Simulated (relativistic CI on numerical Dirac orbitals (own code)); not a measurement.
# Bk VII (Bk⁶⁺): levels and lines

The task is the spectrum of Bk⁶⁺: levels, purity of their labels, lifetimes and lines; further runs change one setting each.

Method: Dirac-Coulomb-Breit CI, KLI orbitals optimised for each configuration, model QED (radiative potential, 1s self-energy scaled to tabulated hydrogen-like ionisation energies). Code: relativistic CI on numerical Dirac orbitals (own code) version 4.

### 1 Starting point

* ion: Bk⁶⁺ (Bk VII)
* nuclear charge: 97
* electrons: 91
* isotope: A = 247
* first configuration typed: [Rn] 5f5

The outer shells:

first configuration typed
```
[Rn] core
5f [↑ ][↑ ][↑ ][↑ ][↑ ][  ][  ]
```

### 2 Base run

Settings, as recorded:

```ini
atom Bk  Z=97  charge=6  electrons=91
nucleus A=247  rms_radius_fm=5.8153
hamiltonian dirac-coulomb  breit=on  qed=on  c_scale=1
orbitals kli  potential=per-configuration
slater_scale 1
correlation none
mixing on
configurations
  [Rn] 5f5
  [Rn] 5f4 6d
  [Rn] 5f4 7s
  [Rn] 5f4 5g
  [Rn] 5f4 7d
  [Xe] 4f14 5d10 5f6 6s 6p6
  [Rn] 5f4 8s
  [Rn] 5f4 9s
  [Xe] 4f14 5d10 5f4 6s 6p6 7s2
  [Rn] 5f3 7s2
  [Rn] 5f2 6d 7s2
  [Rn] 5f2 5g 7s2
  [Rn] 5f2 7s2 7d
  [Rn] 5f2 7s2 8s
end
```

Launch:

```sh
$ python run_levels.py task.json out
```

task.json lists these runs, among others, and the program works through them in turn.

From the run's result record (rounded, not every field):

```text
{
  "status": "converged",
  "levels [i, E_cm, J2, conf, term, w_term, jj, w_jj, g, tau_s, breit_cm, qed_cm]": [
    [0, 0, 5, "5f5 6s2", "6H*", 0.6675, "5f5/2^5", 0.5071, 0.4156, "-", 0, 0],
    [1, 5642.7631, 7, "5f5 6s2", "6H*", 0.807, "5f5/2^4 5f7/2", 0.6673, 0.8621, 0.07893, -365.3, 34.54],
    [2, 10669.255, 9, "5f5 6s2", "6H*", 0.8633, "5f5/2^3 5f7/2^2", 0.599, 1.067, 0.08588, -622.9, 56.85],
    [3, 11855.781, 5, "5f5 6s2", "6F*", 0.4657, "5f5/2^4 5f7/2", 0.4426, 1.133, 0.06171, -221.5, 21.24],
    [4, 12058.816, 3, "5f5 6s2", "6F*", 0.678, "5f5/2^4 5f7/2", 0.7275, 0.9629, 0.197, -315.3, 31.25],
    [5, 12695.732, 1, "5f5 6s2", "6F*", 0.8159, "5f5/2^4 5f7/2", 0.5206, -0.5294, 24.21, -409.6, 40.54],
    [6, 14891.391, 11, "5f5 6s2", "6H*", 0.8189, "5f5/2^3 5f7/2^2", 0.4679, 1.172, 0.1533, -775.6, 68.06],
    [7, 16870.811, 7, "5f5 6s2", "6F*", 0.669, "5f5/2^3 5f7/2^2", 0.4906, 1.32, 0.08366, -548.1, 51.61],
    [8, 18359.63, 13, "5f5 6s2", "6H*", 0.6969, "5f5/2^3 5f7/2^2", 0.4107, 1.221, 0.3699, -847.8, 70.61],
    [9, 20135.613, 15, "5f5 6s2", "6H*", 0.382, "5f5/2^4 5f7/2", 0.5734, 1.169, 6.46, -667.7, 47.71],
    [10, 21691.339, 9, "5f5 6s2", "6F*", 0.7543, "5f5/2^3 5f7/2^2", 0.4401, 1.379, 0.1522, -754.8, 68.77],
    [11, 23806.123, 5, "5f5 6s2", "6F*", 0.3644, "5f5/2^3 5f7/2^2", 0.5984, 0.9388, 0.008591, -552.6, 54.86],
    [12, 25616.455, 15, "5f5 6s2", "4M*", 0.4535, "5f5/2^3 5f7/2^2", 0.5192, 1.007, 0.08894, -774.2, 60.42],
    [13, 26094.002, 11, "5f5 6s2", "6F*", 0.7247, "5f5/2^3 5f7/2^2", 0.3684, 1.388, 0.289, -893, 78.99],
    [14, 26921.417, 3, "5f5 6s2", "4F*", 0.7391, "5f5/2^3 5f7/2^2", 0.7159, 0.5636, 0.01326, -602.3, 60.32],
    [15, 28810.232, 9, "5f5 6s2", "4I*", 0.6641, "5f5/2^3 5f7/2^2", 0.5141, 0.8196, 0.01462, -530.2, 47.72],
    [16, 28958.445, 13, "5f5 6s2", "4L*", 0.4494, "5f5/2^4 5f7/2", 0.45, 0.9389, 0.03378, -640.8, 51.17],
    [17, 29068.813, 11, "5f5 6s2", "4K*", 0.518, "5f5/2^4 5f7/2", 0.4224, 0.9047, 0.02054, -600.9, 51.54],
    [18, 30819.216, 5, "5f5 6s2", "4P*", 0.324, "5f5/2^3 5f7/2^2", 0.5241, 1.387, 0.0147, -429.4, 42.58],
    [19, 30979.569, 7, "5f5 6s2", "4G*", 0.4663, "5f5/2^3 5f7/2^2", 0.5329, 1.051, 0.01155, -758.6, 72.14],
    [20, 32319.001, 17, "5f5 6s2", "4M*", 0.6732, "5f5/2^3 5f7/2^2", 0.9357, 1.005, 0.04881, -877.4, 65.7],
    [21, 34040.1, 1, "5f5 6s2", "2P*", 0.6587, "5f5/2^3 5f7/2^2", 0.4758, 0.4274, 0.01323, -440, 44.72],
    [22, 35772.144, 3, "5f5 6s2", "6P*", 0.4932, "5f5/2^3 5f7/2^2", 0.7302, 1.959, 0.04389, -554.4, 54.28],
    [23, 36383.762, 9, "5f5 6s2", "4G*", 0.5168, "5f5/2^3 5f7/2^2", 0.7672, 1.092, 0.03042, -815.6, 73.8],
    [24, 36416.771, 15, "5f5 6s2", "4L*", 0.3776, "5f5/2^3 5f7/2^2", 0.6589, 1.015, 0.03104, -975.8, 79.9],
    [25, 37233.031, 19, "5f5 6s2", "4M*", 0.6552, "5f5/2^3 5f7/2^2", 0.6676, 1.063, 0.2645, -1079, 78.51],
    [26, 37792.65, 5, "5f5 6s2", "4F*", 0.5738, "5f5/2^2 5f7/2^3", 0.5228, 0.909, 0.009082, -902, 88.43],
    [27, 38901.7, 7, "5f5 6s2", "4H*", 0.4421, "5f5/2^3 5f7/2^2", 0.441, 0.8227, 0.01453, -518.6, 48.5],
    [28, 39045.426, 13, "5f5 6s2", "4K*", 0.4042, "5f5/2^3 5f7/2^2", 0.6067, 0.9444, 0.02151, -955.2, 82.62],
    [29, 39098.415, 11, "5f5 6s2", "4H*", 0.3764, "5f5/2^3 5f7/2^2", 0.5387, 1.118, 0.0492, -791.7, 67.82],
    [30, 39211.081, 15, "5f5 6s2", "2K*", 0.2722, "5f5/2^3 5f7/2^2", 0.5223, 1.067, 0.01311, -1056, 89.06],
    [31, 39673.607, 21, "5f5 6s2", "4M*", 0.5761, "5f5/2^3 5f7/2^2", 0.7249, 1.093, 3.564, -1139, 77.61],
    [32, 39703.364, 9, "5f5 6s2", "2G*", 0.2428, "5f5/2^4 5f7/2", 0.444, 1.061, 0.01281, -604.5, 54.58],
    [33, 40992.068, 11, "5f5 6s2", "4I*", 0.5084, "5f5/2^2 5f7/2^3", 0.644, 0.938, 0.009195, -1053, 98.11],
    [34, 41057.597, 17, "5f5 6s2", "4L*", 0.4118, "5f5/2^3 5f7/2^2", 0.7989, 1.031, 0.2936, -974.6, 72.25],
    "... 365 more rows left out ..."
  ],
  "lines, the strongest and those to the lowest levels [upper, lower, type, S_au, A_per_s, branching]": [
    [1, 0, "M1", 20.91, 12.67, 1],
    [2, 1, "M1", 33.99, 11.64, 1],
    [3, 0, "M1", 2.08, 15.58, 0.9615],
    [6, 2, "M1", 38.56, 6.524, 1],
    [7, 1, "M1", 0.845, 4.033, 0.3374],
    [11, 0, "M1", 0.4767, 28.91, 0.2484],
    [11, 1, "M1", 1.391, 37.48, 0.322],
    [14, 0, "M1", 0.04931, 6.488, 0.08602],
    [15, 1, "M1", 1.551, 52.02, 0.7606],
    [15, 2, "M1", 0.9128, 14.7, 0.2149],
    [17, 2, "M1", 2.216, 31.03, 0.6376],
    [18, 1, "M1", 0.06776, 4.861, 0.07144],
    [19, 1, "M1", 0.2333, 12.79, 0.1478],
    [19, 2, "M1", 1.504, 42.49, 0.491],
    [26, 0, "M1", 0.02618, 6.353, 0.05769],
    [26, 1, "M1", 0.197, 29.43, 0.2673],
    [27, 0, "M1", 0.09845, 19.54, 0.2839],
    [27, 2, "M1", 0.1013, 7.683, 0.1116],
    [213, 0, "E1", 1.912, 4.652e+09, 0.9296],
    [226, 1, "E1", 1.825, 3.386e+09, 0.7892],
    [267, 8, "E1", 3.143, 3.174e+09, 0.8519],
    [273, 9, "E1", 5.348, 4.694e+09, 0.9235],
    [310, 12, "E1", 2.066, 1.835e+09, 0.7558],
    [320, 9, "E1", 1.698, 1.924e+09, 0.571],
    [326, 16, "E1", 1.973, 1.968e+09, 0.4874],
    [384, 20, "E1", 4.536, 3.731e+09, 0.7828],
    [397, 20, "E1", 1.633, 1.541e+09, 0.2997],
    [397, 24, "E1", 2.815, 2.494e+09, 0.4849]
  ],
  "n_levels_all": 5537,
  "total_energy [Ha]": -32098.341639,
  "configurations [conf, odd, states, E_av_cm, breit_Ha, qed_Ha, corr_Ha]": [
    ["5f5 6s2", 1, 2002, 69217.5, 45.71, 32.53, "-"],
    ["5f4 6s2 6d", 0, 10010, 252632, 45.71, 32.53, "-"],
    ["5f4 6s2 7s", 0, 2002, 316367, 45.71, 32.53, "-"],
    ["5f4 6s2 5g", 0, 18018, 568327, 45.71, 32.53, "-"],
    ["5f4 6s2 7d", 0, 10010, 500809, 45.71, 32.53, "-"],
    ["5f6 6s", 0, 6006, 496942, 45.7, 32.52, "-"],
    ["5f4 6s2 8s", 0, 2002, 514489, 45.71, 32.53, "-"],
    ["5f4 6s2 9s", 0, 2002, 607899, 45.71, 32.53, "-"],
    ["5f4 6s 7s2", 0, 2002, 1.02392e+06, 45.71, 32.53, "-"],
    ["5f3 6s2 7s2", 1, 364, 615206, 45.72, 32.54, "-"],
    ["5f2 6s2 6d 7s2", 0, 910, 870636, 45.73, 32.54, "-"],
    ["5f2 6s2 5g 7s2", 0, 1638, 1.2337e+06, 45.73, 32.54, "-"],
    ["5f2 6s2 7s2 7d", 0, 910, 1.16439e+06, 45.73, 32.54, "-"],
    ["5f2 6s2 7s2 8s", 0, 182, 1.17986e+06, 45.73, 32.54, "-"]
  ],
  "radial 5f5 6s2 [Ha, bohr]": {"<r^-3>(5f)": 11.197, "<r^1>(5f)": 1.0479, "<r^2>(5f)": 1.2835, "<r^4>(5f)": 2.828, "<r^6>(5f)": 9.8916, "F2(5f,5f)": 0.43903, "F4(5f,5f)": 0.29024, "F6(5f,5f)": 0.21438, "zeta(5f)": 0.017703},
  "radial 5f4 6s2 6d [Ha, bohr]": {"<r^-3>(5f)": 11.685, "<r^1>(5f)": 1.0272, "<r^2>(5f)": 1.2298, "<r^4>(5f)": 2.5636, "<r^6>(5f)": 8.4144, "F2(5f,5f)": 0.44899, "F4(5f,5f)": 0.29756, "F6(5f,5f)": 0.2201, "zeta(5f)": 0.018654, "<r^-3>(6d)": 14.732, "<r^1>(6d)": 1.8952, "<r^2>(6d)": 4.0103, "<r^4>(6d)": 22.986, "F2(5f,6d)": 0.20529, "F4(5f,6d)": 0.11189, "G1(5f,6d)": 0.091613, "G3(5f,6d)": 0.078865, "G5(5f,6d)": 0.062794, "zeta(6d)": 0.023775},
  "ionisation_energy [eV]": 90.2624
}
```

Wall time 5.8 s (1 thread of Arm Neoverse V2, shared host).

The same levels in spectroscopic notation (° marks odd parity):

| level | energy (cm⁻¹) | LS purity (%) | jj purity (%) | radiative lifetime (s) |
| --- | --- | --- | --- | --- |
| 5f5 6s2 6H°5/2 | 0.0 | 67 | 51 | - |
| 5f5 6s2 6H°7/2 | 5642.8 | 81 | 67 | 0.079 |
| 5f5 6s2 6H°9/2 | 10669.3 | 86 | 60 | 0.086 |
| 5f5 6s2 6F°5/2 + 4F° | 11855.8 | 47 | 44 | 0.062 |
| 5f5 6s2 6F°3/2 | 12058.8 | 68 | 73 | 0.2 |
| 5f5 6s2 6F°1/2 | 12695.7 | 82 | 52 | 24 |
| 5f5 6s2 6H°11/2 | 14891.4 | 82 | 47 | 0.15 |
| 5f5 6s2 6F°7/2 | 16870.8 | 67 | 49 | 0.084 |
| 5f5 6s2 6H°13/2 | 18359.6 | 70 | 41 | 0.37 |
| 5f5 6s2 6H°15/2 + 4I° | 20136 | 38 | 57 | 6.5 |
| 5f5 6s2 6F°9/2 | 21691 | 75 | 44 | 0.15 |
| 5f5 6s2 [5f5/2^3 5f7/2^2] J=5/2° | 23806 | 36 | 60 | 0.0086 |
| 5f5 6s2 4M°15/2 + 6H° | 25616 | 45 | 52 | 0.089 |
| 5f5 6s2 6F°11/2 | 26094 | 72 | 37 | 0.29 |

Where the configurations lie:

| configuration | levels among the lowest 60 | parity | lowest (cm⁻¹) | highest (cm⁻¹) |
| --- | --- | --- | --- | --- |
| 5f5 6s2 | 60 | odd | 0.0 | 52121 |

Strongest E1 lines among the lowest 400 of 5537 levels, by gA:

| upper | lower | wavelength (nm) | A (1/s) |
| --- | --- | --- | --- |
| 5f4 6s2 6d [5f5/2^3 5f7/2 6d3/2] J=15/2 (iii) | 5f5 6s2 6H°15/2 + 4I° | 52.45 | 4.69e+09 |
| 5f4 6s2 6d 4M17/2 + 4L (iv) | 5f5 6s2 [5f5/2^3 5f7/2^2] J=17/2° | 51.53 | 3.73e+09 |
| 5f4 6s2 6d 6H13/2 + 4I | 5f5 6s2 6H°13/2 | 52.33 | 3.17e+09 |
| 5f4 6s2 6d 4L15/2 + 2L (iii) | 5f5 6s2 [5f5/2^3 5f7/2^2] J=15/2° (ii) | 52.29 | 2.49e+09 |
| 5f4 6s2 6d 2L15/2 + 6H | 5f5 6s2 4M°15/2 + 6H° | 52.23 | 1.84e+09 |
| 5f4 6s2 6d 6H5/2 + 4G (ii) | 5f5 6s2 6H°5/2 | 51.78 | 4.65e+09 |
| 5f4 6s2 6d 6H13/2 + 4L (iv) | 5f5 6s2 4L°13/2 + 4K° | 52.55 | 1.97e+09 |
| 5f4 6s2 6d [5f5/2^3 5f7/2 6d3/2] J=7/2 (iii) | 5f5 6s2 6H°7/2 | 51.49 | 3.39e+09 |
| 5f4 6s2 6d 4K13/2 + 4L (ii) | 5f5 6s2 6H°15/2 + 4I° | 50.36 | 1.92e+09 |
| 5f4 6s2 6d 4L15/2 + 2L (iii) | 5f5 6s2 [5f5/2^3 5f7/2^2] J=17/2° | 51.19 | 1.54e+09 |

### 3 One common potential

Changes to the settings of step 2:

```diff
@@ -3,3 +3,3 @@
 hamiltonian dirac-coulomb  breit=on  qed=on  c_scale=1
-orbitals kli  potential=per-configuration
+orbitals kli  potential=mean
 slater_scale 1
```

Main fields:

```text
{
  "status": "converged",
  "levels [i, E_cm, J2, conf, term, w_term, w_jj]": [
    [0, 0, 5, "5f5 6s2", "6H*", 0.6931, 0.4795],
    [1, 5308.3483, 7, "5f5 6s2", "6H*", 0.8209, 0.6508],
    [2, 10137.006, 9, "5f5 6s2", "6H*", 0.8743, 0.6042],
    [3, 11799.613, 5, "5f5 6s2", "6F*", 0.4977, 0.4171],
    [4, 11875.551, 3, "5f5 6s2", "6F*", 0.6983, 0.7082],
    [5, 12403.961, 1, "5f5 6s2", "6F*", 0.8289, 0.5033],
    [6, 14283.825, 11, "5f5 6s2", "6H*", 0.8374, 0.4678],
    [7, 16510.985, 7, "5f5 6s2", "6F*", 0.689, 0.4875],
    [8, 17771.823, 13, "5f5 6s2", "6H*", 0.7288, 0.4091],
    [9, 19855.244, 15, "5f5 6s2", "6H*", 0.4486, 0.498],
    [10, 21185.525, 9, "5f5 6s2", "6F*", 0.7754, 0.4427],
    [11, 23560.879, 5, "5f5 6s2", "6F*", 0.3423, 0.5714],
    "... 388 more rows left out ..."
  ],
  "n_levels_all": 5537,
  "total_energy [Ha]": -32098.326716,
  "configurations [conf, odd, states, E_av_cm, breit_Ha, qed_Ha, corr_Ha]": [
    ["5f5 6s2", 1, 2002, 69106.1, 45.71, 32.53, "-"],
    ["5f4 6s2 6d", 0, 10010, 250251, 45.71, 32.53, "-"],
    ["5f4 6s2 7s", 0, 2002, 315334, 45.71, 32.53, "-"],
    ["5f4 6s2 5g", 0, 18018, 569231, 45.71, 32.53, "-"],
    ["5f4 6s2 7d", 0, 10010, 501386, 45.71, 32.53, "-"],
    ["5f6 6s", 0, 6006, 503063, 45.71, 32.52, "-"],
    ["5f4 6s2 8s", 0, 2002, 515261, 45.71, 32.53, "-"],
    ["5f4 6s2 9s", 0, 2002, 609251, 45.71, 32.53, "-"],
    ["5f4 6s 7s2", 0, 2002, 1.03297e+06, 45.7, 32.53, "-"],
    ["5f3 6s2 7s2", 1, 364, 633221, 45.7, 32.54, "-"],
    ["5f2 6s2 6d 7s2", 0, 910, 919187, 45.7, 32.54, "-"],
    ["5f2 6s2 5g 7s2", 0, 1638, 1.29762e+06, 45.7, 32.54, "-"],
    ["5f2 6s2 7s2 7d", 0, 910, 1.22609e+06, 45.7, 32.54, "-"],
    ["5f2 6s2 7s2 8s", 0, 182, 1.24295e+06, 45.7, 32.54, "-"]
  ]
}
```

It took 4.4 s on 1 thread of Arm Neoverse V2, shared host.

How the levels moved (cm⁻¹, from the main run's lowest level):

| level | main run | shift |
| --- | --- | --- |
| 5f5 6s2 6H°7/2 | 5642.8 | -334.4 |
| 5f5 6s2 6H°9/2 | 10669.3 | -532.2 |
| 5f5 6s2 6F°5/2 + 4F° | 11855.8 | -56.2 |
| 5f5 6s2 6F°3/2 | 12058.8 | -183.3 |
| 5f5 6s2 6F°1/2 | 12695.7 | -291.8 |
| 5f5 6s2 6H°11/2 | 14891.4 | -607.6 |
| 5f5 6s2 6F°7/2 | 16870.8 | -359.8 |
| 5f5 6s2 6H°13/2 | 18359.6 | -587.8 |
| 5f5 6s2 6H°15/2 + 4I° | 20136 | -280.4 |
| 5f5 6s2 6F°9/2 | 21691 | -505.8 |
| 5f5 6s2 [5f5/2^3 5f7/2^2] J=5/2° | 23806 | -245.2 |
| 5f5 6s2 4M°15/2 + 6H° | 25616 | -266.5 |

### 4 The first 3 configurations alone

Settings, as recorded:

```ini
atom Bk  Z=97  charge=6  electrons=91
nucleus A=247  rms_radius_fm=5.8153
hamiltonian dirac-coulomb  breit=on  qed=on  c_scale=1
orbitals kli  potential=per-configuration
slater_scale 1
correlation none
mixing on
configurations
  [Rn] 5f5
  [Rn] 5f4 6d
  [Rn] 5f4 7s
end
```

Main fields:

```text
{
  "status": "converged",
  "levels [i, E_cm, J2, conf, term, w_term, w_jj]": [
    [0, 0, 5, "5f5", "6H*", 0.6675, 0.507],
    [1, 5642.3695, 7, "5f5", "6H*", 0.807, 0.6673],
    [2, 10668.674, 9, "5f5", "6H*", 0.8633, 0.599],
    [3, 11855.715, 5, "5f5", "6F*", 0.4658, 0.4426],
    [4, 12058.473, 3, "5f5", "6F*", 0.678, 0.7275],
    [5, 12695.189, 1, "5f5", "6F*", 0.816, 0.5206],
    [6, 14890.792, 11, "5f5", "6H*", 0.8189, 0.4679],
    [7, 16870.465, 7, "5f5", "6F*", 0.669, 0.4906],
    [8, 18359.14, 13, "5f5", "6H*", 0.6969, 0.4107],
    [9, 20135.437, 15, "5f5", "6H*", 0.382, 0.5733],
    [10, 21690.849, 9, "5f5", "6F*", 0.7543, 0.4401],
    [11, 23806.471, 5, "5f5", "6F*", 0.3644, 0.5983],
    "... 388 more rows left out ..."
  ],
  "n_levels_all": 1383,
  "total_energy [Ha]": -32098.341635,
  "configurations [conf, odd, states, E_av_cm, breit_Ha, qed_Ha, corr_Ha]": [
    ["5f5", 1, 2002, 69216.7, 45.71, 32.53, "-"],
    ["5f4 6d", 0, 10010, 252631, 45.71, 32.53, "-"],
    ["5f4 7s", 0, 2002, 316366, 45.71, 32.53, "-"]
  ]
}
```

Wall time 0.93 s (1 thread of Arm Neoverse V2, shared host).

How the levels moved (cm⁻¹, from the main run's lowest level):

| level | main run | shift |
| --- | --- | --- |
| 5f5 6s2 6H°7/2 | 5642.8 | -0.4 |
| 5f5 6s2 6H°9/2 | 10669.3 | -0.6 |
| 5f5 6s2 6F°5/2 + 4F° | 11855.8 | -0.1 |
| 5f5 6s2 6F°3/2 | 12058.8 | -0.3 |
| 5f5 6s2 6F°1/2 | 12695.7 | -0.5 |
| 5f5 6s2 6H°11/2 | 14891.4 | -0.6 |
| 5f5 6s2 6F°7/2 | 16870.8 | -0.3 |
| 5f5 6s2 6H°13/2 | 18359.6 | -0.5 |
| 5f5 6s2 6H°15/2 + 4I° | 20136 | -0.2 |
| 5f5 6s2 6F°9/2 | 21691 | -0.5 |
| 5f5 6s2 [5f5/2^3 5f7/2^2] J=5/2° | 23806 | +0.3 |
| 5f5 6s2 4M°15/2 + 6H° | 25616 | -0.5 |

### 5 The runs side by side

| run | time | mean size of shift, levels followed (cm⁻¹) | lowest level | ionisation energy (eV) |
| --- | --- | --- | --- | --- |
| main run | 5.8 s | 0 | 5f5 6s2 6H°5/2 | 90.262 |
| one common potential | 4.4 s | 354 | 5f5 6s2 6H°5/2 | - |
| the first 3 configurations alone | 0.93 s | 0.4 | 5f5 6H°5/2 | - |

The tabulated theoretical ionisation energy (NIST) is 90 eV.

### 6 Outcome

| quantity | value |
| --- | --- |
| lowest level | 5f5 6s2 6H°5/2 |
| first excitation | 5f5 6s2 6H°7/2, 5642.8 cm⁻¹ |
| lowest level of the other parity | 5f4 6s2 6d 6L11/2, 172155 cm⁻¹ |
| levels in the model | 5537 |
| fastest E1 line (by rate) to the lowest level among the lowest 400 of 5537 levels | 51.78 nm, from 5f4 6s2 6d 6H5/2 + 4G (ii) |
| ionisation energy | 90.262 eV |
| ionisation energy, tabulated theoretical (NIST) | 90 eV |

**Reading.** 5f5 6s2 6H°5/2 comes out lowest; its LS label holds 67 % and its jj label 51 %; over the low levels the means are 66 and 54 %, so LS coupling describes them better. The ionisation energy agrees with the tabulated theoretical value within its uncertainty of 2 eV. Of the changes tried, the run «one common potential» moves the low levels most, by 354 cm⁻¹ on average. Low levels that differ in the count of f electrons can be misplaced by several ten thousand cm⁻¹. Lifetimes count radiative decay inside the model alone.
